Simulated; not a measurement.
**AlCl3 on Ge(111), underside capped with H: two geometries relaxed**

Aim: relax the geometries before and after the dissociation, with Cl22 leaving for a neighbouring site, and see whether they are two minima and how far apart in energy. The slab cell is 2×2, and the adsorbate is set down on it by hand.

Method: DFT PBE, plane waves, PAW, scalar-relativistic, no spin polarisation.

**1. Starting point**

The cell holds 24 atoms (AlCl3Ge16H4): a = 8.004 Å, b = 8.004 Å, c = 17.635 Å, α = 90.00°, β = 90.00°, γ = 60.00°.

Its coordinates follow in the input file.

**2. End point A**

File input.yaml:

```yaml
crystal:
  lattice:
    - [8.004449, 0.0, 0.0]
    - [4.002224, 6.932056, 0.0]
    - [0.0, 0.0, 17.634753]
  atoms:
    - { symbol: H, position: [0.1666667, 0.1666667, 0.0567062] }
    - { symbol: H, position: [0.6666667, 0.1666667, 0.0567062] }
    - { symbol: H, position: [0.1666667, 0.6666667, 0.0567062] }
    - { symbol: H, position: [0.6666667, 0.6666667, 0.0567062] }
    - { symbol: Ge, position: [0.1666667, 0.1666667, 0.1446008] }
    - { symbol: Ge, position: [0.6666667, 0.1666667, 0.1446008] }
    - { symbol: Ge, position: [0.1666667, 0.6666667, 0.1446008] }
    - { symbol: Ge, position: [0.6666667, 0.6666667, 0.1446008] }
    - { symbol: Ge, position: [-0.1666667, 0.3333333, 0.190927] }
    - { symbol: Ge, position: [0.3333333, 0.3333333, 0.190927] }
    - { symbol: Ge, position: [-0.1666667, 0.8333333, 0.190927] }
    - { symbol: Ge, position: [0.3333333, 0.8333333, 0.190927] }
    - { symbol: Ge, position: [-0.1666667, 0.3333333, 0.3299055] }
    - { symbol: Ge, position: [0.3333333, 0.3333333, 0.3299055] }
    - { symbol: Ge, position: [-0.1666667, 0.8333333, 0.3299055] }
    - { symbol: Ge, position: [0.3333333, 0.8333333, 0.3299055] }
    - { symbol: Ge, position: [0.0, 0.0, 0.3762317] }
    - { symbol: Ge, position: [0.5, 0.0, 0.3762317] }
    - { symbol: Ge, position: [0.0, 0.5, 0.3762317] }
    - { symbol: Ge, position: [0.5, 0.5, 0.3762317] }
    - { symbol: Al, position: [0.7136016, 0.2251729, 0.4845406] }
    - { symbol: Cl, position: [0.5820528, 0.5231075, 0.5021478] }
    - { symbol: Cl, position: [0.5472227, 0.0936236, 0.5021478] }
    - { symbol: Cl, position: [1.0115294, 0.0587877, 0.5021478] }
basis:
  ecutwfc: 420.0
kpoints:
  mp_grid: { grid: [2, 2, 1] }
hamiltonian:
  xc: pbe
  pseudopotentials: { kind: paw, paw: { folder: soft_1 } }
scf:
  occupations: { method: gaussian, width: 0.02 }
  lower_state_search: "off"
relax:
  f_tol: 0.03
  max_steps: 60
  adjacent_minimum: "off"
  constraints: [{ sites: [0, 1, 2, 3, 4, 5, 6, 7] }]
```

The run is started by

```
> dft run input.yaml --threads 4 --pin off --max-ram 10240MiB --backend cpu --events-out ev --progress --plain --runs-dir out
```

The program printed, cut to the lines that bear on the results:

```text
Warning: RAYON_NUM_THREADS=4 ignored (pool sized by the plan → 4); use --threads N
[...]
Pseudopotentials: kind: paw
Pseudopotential: H, paw, valence charge 1, recommended cutoff 420 eV (normal), <dir>
Pseudopotential: Ge, paw, valence charge 14, recommended cutoff 420 eV (normal), <dir>
Pseudopotential: Al, paw, valence charge 3, recommended cutoff 420 eV (normal), <dir>
Pseudopotential: Cl, paw, valence charge 7, recommended cutoff 420 eV (normal), <dir>
Functional definition: PBE
[...]
Crystal: 24 atoms, lattice volume = 978.505 Å³
Basis set: ecut = 420 eV, 19193 PW (Γ), exchange–correlation on 108×108×240 points (8 copies of the dense FFT grid, shifted against one another)
Bands: 152, of which v1, the nominal top of the filled ones, is band 126 counted from 1 (125 counted from 0)
Symmetry: 1 space group operations
Space group: P1 (ITA 1), of the structure as read, at distance tolerance 9.9e-5 Å
k-points: 4
[...]
SCF iter   1: F=—  HF=-72559.133584 eV  |F-HF|=—  |Δ(HF+E_count)|=         —  Δρ=3.03e-2  dr2=1.48e1  ethr=3.10e-3  ⟨swp⟩=7.8  Hψ=2407  notcnv=0  defer=7
[...]
relax step   1: F+E_penalty+E_count = -72556.07733302 eV  Δ(F+E_penalty+E_count) = +0.000e0 eV  max|allowed force component| = 2.541e0 eV/Å  Δτ_max = 0.0000 Å  (13 SCF iters, dr2 threshold 2.25e-5 eV, accepted)
[...]
relax step   6: F+E_penalty+E_count = -72559.86003857 eV  Δ(F+E_penalty+E_count) = -3.846e-1 eV  max|allowed force component| = 9.804e-1 eV/Å  Δτ_max = 0.1955 Å  (5 SCF iters, dr2 threshold 1.00e-4 eV, accepted)
[...]
relax step   7: F+E_penalty+E_count = -72560.15486918 eV  Δ(F+E_penalty+E_count) = -2.948e-1 eV  max|allowed force component| = 5.260e-1 eV/Å  Δτ_max = 0.1966 Å  (5 SCF iters, dr2 threshold 1.00e-4 eV, accepted)
```

**3. The log goes on: end point A relaxed**

Output, continued:

```text
preconditioner: auto → Resta (q_TF=auto, 2.176 Å⁻¹)  ε∞=1.8  [insulator: Δε(μ)=0.345 eV  Ē_g=20.911 eV  σ=0.020 eV  W_gap=1.00  n_scr=174 (ndim 8)  ℏωp=18.8 eV  f_vac=0.489  D(μ)=0.00/eV (n_scr^D=0)  ε∞_Penn≈1.8  vacuum switching on, ρ_ref=3.2e-2 e/Å³]
relax step   8: F+E_penalty+E_count = -72560.33859296 eV  Δ(F+E_penalty+E_count) = -1.837e-1 eV  max|allowed force component| = 4.319e-1 eV/Å  Δτ_max = 0.1939 Å  (5 SCF iters, dr2 threshold 7.96e-5 eV, accepted)
preconditioner: auto → Resta (q_TF=auto, 2.176 Å⁻¹)  ε∞=1.8  [insulator: Δε(μ)=0.345 eV  Ē_g=20.909 eV  σ=0.020 eV  W_gap=1.00  n_scr=174 (ndim 8)  ℏωp=18.8 eV  f_vac=0.489  D(μ)=0.00/eV (n_scr^D=0)  ε∞_Penn≈1.8  vacuum switching on, ρ_ref=3.2e-2 e/Å³]
relax step   9: F+E_penalty+E_count = -72560.46012534 eV  Δ(F+E_penalty+E_count) = -1.215e-1 eV  max|allowed force component| = 4.498e-1 eV/Å  Δτ_max = 0.1924 Å  (6 SCF iters, dr2 threshold 5.37e-5 eV, accepted)
preconditioner: auto → Resta (q_TF=auto, 2.176 Å⁻¹)  ε∞=1.8  [insulator: Δε(μ)=0.360 eV  Ē_g=20.920 eV  σ=0.020 eV  W_gap=1.00  n_scr=174 (ndim 8)  ℏωp=18.8 eV  f_vac=0.488  D(μ)=0.00/eV (n_scr^D=0)  ε∞_Penn≈1.8  vacuum switching on, ρ_ref=3.2e-2 e/Å³]
relax step  10: F+E_penalty+E_count = -72560.55859943 eV  Δ(F+E_penalty+E_count) = -9.847e-2 eV  max|allowed force component| = 2.205e-1 eV/Å  Δτ_max = 0.1915 Å  (5 SCF iters, dr2 threshold 1.00e-4 eV, accepted)
preconditioner: auto → Resta (q_TF=auto, 2.176 Å⁻¹)  ε∞=1.8  [insulator: Δε(μ)=0.348 eV  Ē_g=20.908 eV  σ=0.020 eV  W_gap=1.00  n_scr=174 (ndim 8)  ℏωp=18.8 eV  f_vac=0.488  D(μ)=0.00/eV (n_scr^D=0)  ε∞_Penn≈1.8  vacuum switching on, ρ_ref=3.2e-2 e/Å³]
relax step  11: F+E_penalty+E_count = -72560.62644832 eV  Δ(F+E_penalty+E_count) = -6.785e-2 eV  max|allowed force component| = 2.022e-1 eV/Å  Δτ_max = 0.2000 Å  (6 SCF iters, dr2 threshold 1.17e-5 eV, accepted)
preconditioner: auto → Resta (q_TF=auto, 2.176 Å⁻¹)  ε∞=1.8  [insulator: Δε(μ)=0.352 eV  Ē_g=20.909 eV  σ=0.020 eV  W_gap=1.00  n_scr=174 (ndim 8)  ℏωp=18.8 eV  f_vac=0.488  D(μ)=0.00/eV (n_scr^D=0)  ε∞_Penn≈1.8  vacuum switching on, ρ_ref=3.2e-2 e/Å³]
relax step  12: F+E_penalty+E_count = -72560.68347208 eV  Δ(F+E_penalty+E_count) = -5.702e-2 eV  max|allowed force component| = 1.762e-1 eV/Å  Δτ_max = 0.1989 Å  (6 SCF iters, dr2 threshold 9.82e-6 eV, accepted)
preconditioner: auto → Resta (q_TF=auto, 2.176 Å⁻¹)  ε∞=1.8  [insulator: Δε(μ)=0.358 eV  Ē_g=20.908 eV  σ=0.020 eV  W_gap=1.00  n_scr=174 (ndim 8)  ℏωp=18.8 eV  f_vac=0.487  D(μ)=0.00/eV (n_scr^D=0)  ε∞_Penn≈1.8  vacuum switching on, ρ_ref=3.2e-2 e/Å³]
relax step  13: F+E_penalty+E_count = -72560.72254640 eV  Δ(F+E_penalty+E_count) = -3.907e-2 eV  max|allowed force component| = 1.093e-1 eV/Å  Δτ_max = 0.1951 Å  (6 SCF iters, dr2 threshold 2.36e-5 eV, accepted)
preconditioner: auto → Resta (q_TF=auto, 2.176 Å⁻¹)  ε∞=1.8  [insulator: Δε(μ)=0.343 eV  Ē_g=20.907 eV  σ=0.020 eV  W_gap=1.00  n_scr=174 (ndim 8)  ℏωp=18.8 eV  f_vac=0.487  D(μ)=0.00/eV (n_scr^D=0)  ε∞_Penn≈1.8  vacuum switching on, ρ_ref=3.2e-2 e/Å³]
relax step  14: F+E_penalty+E_count = -72560.74886312 eV  Δ(F+E_penalty+E_count) = -2.632e-2 eV  max|allowed force component| = 5.443e-2 eV/Å  Δτ_max = 0.2000 Å  (6 SCF iters, dr2 threshold 4.60e-6 eV, accepted)
preconditioner: auto → Resta (q_TF=auto, 2.176 Å⁻¹)  ε∞=1.8  [insulator: Δε(μ)=0.328 eV  Ē_g=20.901 eV  σ=0.020 eV  W_gap=1.00  n_scr=174 (ndim 8)  ℏωp=18.8 eV  f_vac=0.487  D(μ)=0.00/eV (n_scr^D=0)  ε∞_Penn≈1.8  vacuum switching on, ρ_ref=3.2e-2 e/Å³]
relax step  15: F+E_penalty+E_count = -72560.76265704 eV  Δ(F+E_penalty+E_count) = -1.379e-2 eV  max|allowed force component| = 5.066e-2 eV/Å  Δτ_max = 0.2000 Å  (8 SCF iters, accepted)
preconditioner: auto → Resta (q_TF=auto, 2.176 Å⁻¹)  ε∞=1.8  [insulator: Δε(μ)=0.330 eV  Ē_g=20.898 eV  σ=0.020 eV  W_gap=1.00  n_scr=174 (ndim 8)  ℏωp=18.8 eV  f_vac=0.487  D(μ)=0.00/eV (n_scr^D=0)  ε∞_Penn≈1.8  vacuum switching on, ρ_ref=3.2e-2 e/Å³]
relax step  16: F+E_penalty+E_count = -72560.76521066 eV  Δ(F+E_penalty+E_count) = -2.554e-3 eV  max|allowed force component| = 9.303e-2 eV/Å  Δτ_max = 0.1940 Å  (8 SCF iters, accepted)
preconditioner: auto → Resta (q_TF=auto, 2.176 Å⁻¹)  ε∞=1.8  [insulator: Δε(μ)=0.332 eV  Ē_g=20.901 eV  σ=0.020 eV  W_gap=1.00  n_scr=174 (ndim 8)  ℏωp=18.8 eV  f_vac=0.487  D(μ)=0.00/eV (n_scr^D=0)  ε∞_Penn≈1.8  vacuum switching on, ρ_ref=3.2e-2 e/Å³]
relax step  17: F+E_penalty+E_count = -72560.76726604 eV  Δ(F+E_penalty+E_count) = -2.055e-3 eV  max|allowed force component| = 2.207e-2 eV/Å  Δτ_max = 0.0405 Å  (5 SCF iters, dr2 threshold 7.50e-6 eV, accepted)
preconditioner: auto → Resta (q_TF=auto, 2.176 Å⁻¹)  ε∞=1.8  [insulator: Δε(μ)=0.330 eV  Ē_g=20.901 eV  σ=0.020 eV  W_gap=1.00  n_scr=174 (ndim 8)  ℏωp=18.8 eV  f_vac=0.487  D(μ)=0.00/eV (n_scr^D=0)  ε∞_Penn≈1.8  vacuum switching on, ρ_ref=3.2e-2 e/Å³]
relax step  18: F+E_penalty+E_count = -72560.76726784 eV  Δ(F+E_penalty+E_count) = -1.802e-6 eV  max|allowed force component| = 2.200e-2 eV/Å  Δτ_max = 0.0000 Å  (5 SCF iters, accepted)
Free energy (F): -72560.767268 eV
Harris-Foulkes:  -72560.767268 eV  (|F-HF|=1.02e-10)
Internal energy: -72560.767268 eV  (E = F + TS)
E sigma→0 (E₀):  -72560.767268 eV
Fermi energy:    1.210980 eV
--- Per-component energies (eV) ---
  E_band       = -4175.257520
  E_kinetic    = 2011.842355
  E_local      = -137415.137284  (includes V_loc(G=0)·N_el)
  E_nonlocal   = 3588.152672
  E_hartree    = 66887.498146
  E_xc         = -1535.972328
  E_vxc        = -1457.587362  (∫ρ·V_xc dr)
  E_paw        = -34661.537192  (= ΣΔE_a)
[...]
  E_vpaw       = -4677.522218  (= ΣTr[D̂ρ^β])
  E_aug_tail   = -0.003074  (compensation charges beyond the density's cutoff)
  E_ewald      = 28564.389438
  E_smearing   = -0.000000  (= −TS)
  E_closure    = 0.000000  (closes the sum)
  Σ components = -72560.767268   (vs F -72560.767268, Δ=0.00e0)
--- Forces (eV/Å), atoms counted from 1 ---
  atom   1  H      0.00148683    -0.18834481    -0.08237473
  atom   2  H      0.00027256    -0.04460277    -0.10357160
  atom   3  H      0.08179136     0.10981511    -0.05879982
  atom   4  H     -0.08119760     0.10968429    -0.05801917
  atom   5  Ge    -0.00285507    -0.04920898     0.07047590
  atom   6  Ge    -0.00178738     0.00877074     0.07153799
  atom   7  Ge     0.00824874     0.02272212     0.07549272
  atom   8  Ge    -0.01516754     0.03439132     0.07117918
  atom   9  Ge     0.00549383    -0.02199993    -0.00210385
  atom  10  Ge     0.00083777     0.00124527    -0.00129777
  atom  11  Ge     0.01095019     0.00783093    -0.00406895
  atom  12  Ge    -0.00303074     0.00247223     0.00005518
  atom  13  Ge    -0.00062701     0.01184009     0.00557553
  atom  14  Ge    -0.00082077     0.00504422    -0.00980542
  atom  15  Ge    -0.00843182    -0.00752904     0.00067968
  atom  16  Ge     0.00303865     0.00168604    -0.00142571
  atom  17  Ge     0.00558527     0.00458940    -0.00189143
  atom  18  Ge    -0.00497940     0.00237841     0.00625418
  atom  19  Ge     0.00045052    -0.00474651     0.01660022
  atom  20  Ge    -0.00515422    -0.00903267     0.01429555
  atom  21  Al     0.00035958     0.00806337    -0.01244597
  atom  22  Cl     0.00333236     0.00287260     0.00649317
  atom  23  Cl    -0.00098062    -0.00623209    -0.00199344
  atom  24  Cl     0.00318393    -0.00169955    -0.00082532
  max |Σ_I F_I| component: 1.61e-5 eV/Å
--- Relaxed structure (18 steps of the walk, 18 accepted, 0 SCFs on fresh bases) ---
  F+E_penalty+E_count = -72560.76726784 eV   max|allowed force component| = 2.200e-2 eV/Å
  atoms:
    - { symbol: H, position: [0.16666669999999997, 0.1666667, 0.0567062] }
    - { symbol: H, position: [0.6666667000000001, 0.1666667, 0.0567062] }
    - { symbol: H, position: [0.16666669999999995, 0.6666667, 0.0567062] }
    - { symbol: H, position: [0.6666667000000002, 0.6666667, 0.0567062] }
    - { symbol: Ge, position: [0.16666669999999997, 0.1666667, 0.1446008] }
    - { symbol: Ge, position: [0.6666667000000001, 0.1666667, 0.1446008] }
    - { symbol: Ge, position: [0.16666669999999995, 0.6666667, 0.1446008] }
    - { symbol: Ge, position: [0.6666667000000002, 0.6666667, 0.1446008] }
    - { symbol: Ge, position: [-0.16616456501546234, 0.33377244988585364, 0.18832280233295848] }
    - { symbol: Ge, position: [0.33246871845998327, 0.3335662510655515, 0.1883938288812104] }
    - { symbol: Ge, position: [-0.16659746527093383, 0.8330534174821198, 0.1906387588636887] }
    - { symbol: Ge, position: [0.3340585431749155, 0.8318806313425705, 0.19507487919444286] }
    - { symbol: Ge, position: [-0.15973564847582777, 0.3526703083709067, 0.3264027361953466] }
    - { symbol: Ge, position: [0.3076619768516288, 0.35299537064714465, 0.3265302156256109] }
    - { symbol: Ge, position: [-0.15234797226970226, 0.8053932407831543, 0.33189072847536605] }
    - { symbol: Ge, position: [0.34269771712908065, 0.8151452236271741, 0.3417868657222652] }
    - { symbol: Ge, position: [-0.00969080076161806, 0.009188987220356243, 0.3602525283660288] }
    - { symbol: Ge, position: [0.5010019901275476, 0.00931652722458337, 0.36011439402133155] }
    - { symbol: Ge, position: [0.0035136061741209423, 0.4934058089753683, 0.40662823516888663] }
    - { symbol: Ge, position: [0.5158807021629243, 0.46929057464841967, 0.3807999529282577] }
    - { symbol: Al, position: [0.6032068427708073, 0.2932405565804866, 0.5044641302796737] }
    - { symbol: Cl, position: [0.5451647849468434, 0.4080149781396093, 0.6152351402284485] }
    - { symbol: Cl, position: [0.49675984548031193, 0.07465219130928992, 0.4987007957383611] }
    - { symbol: Cl, position: [0.9282579558302203, 0.07416176824074502, 0.49879293069284625] }
```

Run time: 1.9 min. Hardware: 4 threads of Arm Neoverse V2, shared host; peak memory 2.8 GiB.

Step by step:

| step | energy from step 1 (eV/cell) | largest force component (eV/Å) |
| --- | --- | --- |
| 1 | 0.0000 | 2.5414 |
| 2 | -1.6458 | 1.4728 |
| 3 | -2.5018 | 0.8606 |
| 4 | -2.9859 | 0.9417 |
| 5 | -3.3981 | 1.1311 |
| 6 | -3.7827 | 0.9804 |
| 7 | -4.0775 | 0.5260 |
| 8 | -4.2613 | 0.4319 |
| 9 | -4.3828 | 0.4498 |
| 10 | -4.4813 | 0.2205 |
| 11 | -4.5491 | 0.2022 |
| 12 | -4.6061 | 0.1762 |
| 13 | -4.6452 | 0.1093 |
| 14 | -4.6715 | 0.0544 |
| 15 | -4.6853 | 0.0507 |
| 16 | -4.6879 | 0.0930 |
| 17 | -4.6899 | 0.0221 |
| 18 | -4.6899 | 0.0220 |

Step 1 is the start. Step 18 solves the same geometry again. 8 atoms are held fixed.

Largest move: Cl22, 2.28 Å.

**4. Relaxing end B**

The second end starts from a geometry with the move made by hand.

File input.yaml:

```yaml
crystal:
  lattice:
    - [8.004449, 0.0, 0.0]
    - [4.002224, 6.932056, 0.0]
    - [0.0, 0.0, 17.634753]
  atoms:
    - { symbol: H, position: [0.16666667, 0.16666667, 0.05670621] }
    - { symbol: H, position: [0.66666666, 0.16666667, 0.05670621] }
    - { symbol: H, position: [0.16666669, 0.66666666, 0.05670621] }
    - { symbol: H, position: [0.66666668, 0.66666666, 0.05670621] }
    - { symbol: Ge, position: [0.16666667, 0.16666667, 0.14460083] }
    - { symbol: Ge, position: [0.66666666, 0.16666667, 0.14460083] }
    - { symbol: Ge, position: [0.16666669, 0.66666666, 0.14460083] }
    - { symbol: Ge, position: [0.66666668, 0.66666666, 0.14460083] }
    - { symbol: Ge, position: [-0.16666665, 0.33333333, 0.19092701] }
    - { symbol: Ge, position: [0.33333334, 0.33333333, 0.19092701] }
    - { symbol: Ge, position: [-0.16666662, 0.83333333, 0.19092701] }
    - { symbol: Ge, position: [0.33333336, 0.83333333, 0.19092701] }
    - { symbol: Ge, position: [-0.16666665, 0.33333333, 0.32990553] }
    - { symbol: Ge, position: [0.33333334, 0.33333333, 0.32990553] }
    - { symbol: Ge, position: [-0.16666662, 0.83333333, 0.32990553] }
    - { symbol: Ge, position: [0.33333336, 0.83333333, 0.32990553] }
    - { symbol: Ge, position: [0.0, 0.0, 0.3762317] }
    - { symbol: Ge, position: [0.49999999, 0.0, 0.3762317] }
    - { symbol: Ge, position: [2.0e-08, 0.5, 0.3762317] }
    - { symbol: Ge, position: [0.50000001, 0.5, 0.3762317] }
    - { symbol: Al, position: [0.72222221, 0.22222222, 0.47263226] }
    - { symbol: Cl, position: [0.3888889, 0.55555555, 0.49815005] }
    - { symbol: Cl, position: [0.55584329, 0.09067287, 0.50158078] }
    - { symbol: Cl, position: [1.02014996, 0.055837, 0.50158078] }
basis:
  ecutwfc: 420.0
kpoints:
  mp_grid: { grid: [2, 2, 1] }
hamiltonian:
  xc: pbe
  pseudopotentials: { kind: paw, paw: { folder: soft_1 } }
scf:
  occupations: { method: gaussian, width: 0.02 }
  lower_state_search: "off"
relax:
  f_tol: 0.03
  max_steps: 60
  adjacent_minimum: "off"
  constraints: [{ sites: [0, 1, 2, 3, 4, 5, 6, 7] }]
```

The run is started by

```
> dft run input.yaml --threads 4 --pin off --max-ram 10240MiB --backend cpu --events-out ev --progress --plain --runs-dir out
```

The program printed, cut to the lines that bear on the results:

```text
Warning: RAYON_NUM_THREADS=4 ignored (pool sized by the plan → 4); use --threads N
[...]
[... 6 set-up lines as earlier in the session ...]
[...]
Crystal: 24 atoms, lattice volume = 978.505 Å³
Basis set: ecut = 420 eV, 19193 PW (Γ), exchange–correlation on 108×108×240 points (8 copies of the dense FFT grid, shifted against one another)
Bands: 152, of which v1, the nominal top of the filled ones, is band 126 counted from 1 (125 counted from 0)
[... 2 set-up lines as earlier in the session ...]
k-points: 4
[...]
SCF iter   1: F=—  HF=-72558.706511 eV  |F-HF|=—  |Δ(HF+E_count)|=         —  Δρ=3.04e-2  dr2=1.18e1  ethr=3.10e-3  ⟨swp⟩=6.8  Hψ=2398  notcnv=0  defer=5
[...]
relax step   1: F+E_penalty+E_count = -72556.17668083 eV  Δ(F+E_penalty+E_count) = +0.000e0 eV  max|allowed force component| = 2.184e0 eV/Å  Δτ_max = 0.0000 Å  (16 SCF iters, dr2 threshold 2.25e-5 eV, accepted)
[...]
relax step   7: F+E_penalty+E_count = -72559.09466281 eV  Δ(F+E_penalty+E_count) = -2.616e-1 eV  max|allowed force component| = 7.455e-1 eV/Å  Δτ_max = 0.1954 Å  (6 SCF iters, dr2 threshold 1.00e-4 eV, accepted)
[...]
relax step   8: F+E_penalty+E_count = -72559.41191097 eV  Δ(F+E_penalty+E_count) = -3.172e-1 eV  max|allowed force component| = 9.595e-1 eV/Å  Δτ_max = 0.1952 Å  (6 SCF iters, dr2 threshold 1.00e-4 eV, accepted)
```

(Continued in part 2 of 2.)
